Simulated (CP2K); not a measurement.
# C2H4Zn (SMILES C=[CH][ZnH]): IPEA1-xTB

What is the energy change on altering one bond length of C2H4Zn at IPEA1-xTB? 

The calculation is run with CP2K 2026.2.

4 further runs of the same task are left out: 1 that didn't finish, 3 set aside as unsound or not needed.

### 1 The system as given

C2H4Zn has 7 atoms, charge 0, and is taken as a singlet. SMILES: `C=[CH][ZnH]`. The shape comes from GFN2-xTB, which is rough for such elements, and wasn't checked as a minimum.

Bond lengths: C1–C2 1.326 Å, C2–Zn3 1.982 Å, C1–H4 1.085 Å, C1–H5 1.085 Å, C2–H6 1.084 Å, Zn3–H7 1.534 Å. Angles: C1–C2–Zn3 114.6°, C1–C2–H6 115.7°, Zn3–C2–H6 129.8°, C2–C1–H4 122.7°, C2–C1–H5 122.6°, C2–Zn3–H7 162.6°, H4–C1–H5 114.7°.

### 2 A single-point energy at IPEA1-xTB

Input file molecule.inp:

```
&GLOBAL
  PROJECT molecule
  RUN_TYPE ENERGY
  PRINT_LEVEL MEDIUM
&END GLOBAL

&FORCE_EVAL
  METHOD Quickstep
  &DFT
    &QS
      METHOD XTB
      EPS_DEFAULT 1.0E-10
      &XTB
        GFN_TYPE TBLITE
        &TBLITE
          METHOD IPEA1
        &END TBLITE
        CHECK_ATOMIC_CHARGES F
      &END XTB
    &END QS
    &POISSON
      PERIODIC NONE
      POISSON_SOLVER ANALYTIC
    &END POISSON
    &SCF
      SCF_GUESS ATOMIC
      EPS_SCF 1.0E-06
      MAX_SCF 150
      ADDED_MOS 8
      &DIAGONALIZATION
        ALGORITHM STANDARD
      &END DIAGONALIZATION
      &MIXING
        METHOD DIRECT_P_MIXING
        ALPHA 0.4
      &END MIXING
      &SMEAR ON
        METHOD FERMI_DIRAC
        ELECTRONIC_TEMPERATURE [K] 300
      &END SMEAR
    &END SCF
    &PRINT
      &MOMENTS
        PERIODIC F
        REFERENCE COM
        MAX_MOMENT 1
      &END MOMENTS
      &MO ON
        ENERGIES T
        OCCUPATION_NUMBERS T
        NDIGITS 6
        &EACH
          QS_SCF 0
        &END EACH
        ADD_LAST NUMERIC
      &END MO
      &HIRSHFELD OFF
      &END HIRSHFELD
    &END PRINT
  &END DFT
  &SUBSYS
    &CELL
      ABC 11.8 11.6 10.3
      PERIODIC NONE
    &END CELL
    &COORD
      C      4.783760     6.652560     4.708025
      C      5.709840     6.744090     5.653005
      Zn     7.035240     5.270640     5.652895
      H      4.754300     5.836790     3.993735
      H      3.996080     7.388530     4.588165
      H      5.631080     7.605910     6.306265
      H      7.803920     3.994090     5.289955
    &END COORD
  &END SUBSYS
&END FORCE_EVAL
```

Launch:

```bash
OMP_NUM_THREADS=1 cp2k.psmp -i molecule.inp -o molecule.out
```

The log of the run:

```text
CP2K| version string:                                       CP2K version 2026.2
[...]
 GLOBAL| Method name                                                        CP2K
[...]
 GLOBAL| Run type                                                         ENERGY
[...]
                             - Atoms:                                          7
[...]
                             - Spherical basis functions:                     22
[...]
 Number of electrons:                                                         14
[...]
  *** SCF run converged in    16 steps ***
[...]
  Fermi energy:                                                -0.26350764077689
[...]
 TB_DIPOLE| Moment [Debye]          0.02147307       0.16619931       0.16392289
 TB_DIPOLE| Derivative [a.u.]       0.00000000       0.00000000       0.00000000
[...]
 ENERGY| Total FORCE_EVAL ( QS ) energy [hartree]             -7.657262607134093
[...]
```

It took 0.4 s on 1 thread of Arm Neoverse N1, shared host; peak memory 0.14 GiB.

### 3 The distorted shape at the same level

Input file molecule.inp:

```
&FORCE_EVAL
    METHOD QUICKSTEP
    &DFT
        ! Quickstep
        &QS
            METHOD XTB
            EPS_DEFAULT 1.0E-10
            &XTB
                GFN_TYPE TBLITE
                &TBLITE
                    METHOD IPEA1
                &END TBLITE
                CHECK_ATOMIC_CHARGES F
            &END XTB
        &END QS
        &POISSON
            PERIODIC NONE
            POISSON_SOLVER ANALYTIC
        &END POISSON
        &SCF
            SCF_GUESS ATOMIC
            EPS_SCF 1.0E-06
            MAX_SCF 150
            ADDED_MOS 8
            &DIAGONALIZATION
                ALGORITHM STANDARD
            &END DIAGONALIZATION
            &MIXING
                METHOD DIRECT_P_MIXING
                ALPHA 0.4
            &END MIXING
            &SMEAR ON
                METHOD FERMI_DIRAC
                ELECTRONIC_TEMPERATURE [K] 300
            &END SMEAR
        &END SCF
        &PRINT
            &MOMENTS
                PERIODIC F
                REFERENCE COM
                MAX_MOMENT 1
            &END MOMENTS
            &MO ON
                ENERGIES T
                OCCUPATION_NUMBERS T
                NDIGITS 6
                &EACH
                    QS_SCF 0
                &END EACH
                ADD_LAST NUMERIC
            &END MO
            &HIRSHFELD OFF
            &END HIRSHFELD
        &END PRINT
    &END DFT
    ! atoms, cell and kinds
    &SUBSYS
        ! vacuum box
        &CELL
            ABC 11.8 12.5 11
            PERIODIC NONE
        &END CELL
        &COORD
            C      4.783760     6.671642     4.731389
            C      5.709840     6.763172     5.676369
            Zn     7.035240     5.289722     5.676259
            H      4.754300     5.855872     4.017099
            H      3.996080     7.407612     4.611529
            H      5.552319     8.486828     6.982901
            H      7.803920     4.013172     5.313319
        &END COORD
    &END SUBSYS
&END FORCE_EVAL

&GLOBAL
    PROJECT_NAME molecule
    RUN_TYPE ENERGY
    PRINT_LEVEL MEDIUM
&END GLOBAL
```

Launch:

```bash
OMP_NUM_THREADS=1 cp2k.psmp molecule.inp > molecule.out
```

The log of the run:

```text
CP2K| version string:                                       CP2K version 2026.2
[...]
 GLOBAL| Method name                                                        CP2K
[...]
 GLOBAL| Run type                                                         ENERGY
[...]
                             - Atoms:                                          7
[...]
                             - Spherical basis functions:                     22
[...]
 Number of electrons:                                                         14
[...]
  *** SCF run converged in    20 steps ***
[...]
  Fermi energy:                                                -0.33096181230018
[...]
 TB_DIPOLE| Moment [Debye]          0.59282185      -1.59489656      -0.78676049
 TB_DIPOLE| Derivative [a.u.]       0.00000000       0.00000000       0.00000000
[...]
 ENERGY| Total FORCE_EVAL ( QS ) energy [hartree]             -7.459968430919383
[...]
```

Wall time 0.42 s (1 thread of Arm Neoverse N1, shared host); peak memory 0.14 GiB.

### 4 Results

Level: IPEA1-xTB.

```
                                                         quantity        value
                                        first shape: total energy  -7.65726 Eh
           first shape: dipole moment (from atomic charges alone)       0.23 D
                                         first shape: HOMO energy    -11.41 eV
                                         first shape: LUMO energy     -6.25 eV
                                       first shape: HOMO–LUMO gap      5.16 eV
                                    distorted shape: total energy  -7.45997 Eh
       distorted shape: dipole moment (from atomic charges alone)       1.87 D
                                     distorted shape: HOMO energy    -10.66 eV
                                     distorted shape: LUMO energy     -8.09 eV
                                   distorted shape: HOMO–LUMO gap      2.57 eV
energy change with the C2–H6 bond stretched from 1.084 to 2.169 Å     5.369 eV
```

**Reading.** One bond (distorted shape) is far stretched, which a spin-restricted single reference describes badly. With the C2–H6 bond stretched from 1.084 to 2.169 Å the energy rises by 5.37 eV (124 kcal/mol). The first shape isn't relaxed at this level, so the change isn't measured from a minimum. A restricted reference can't describe the breaking bond well at this length. The dipole (first shape) comes from point charges on the atoms alone, without atomic dipoles, so it is partial. The dipole (distorted shape) comes from point charges on the atoms alone, without atomic dipoles, so it is partial.
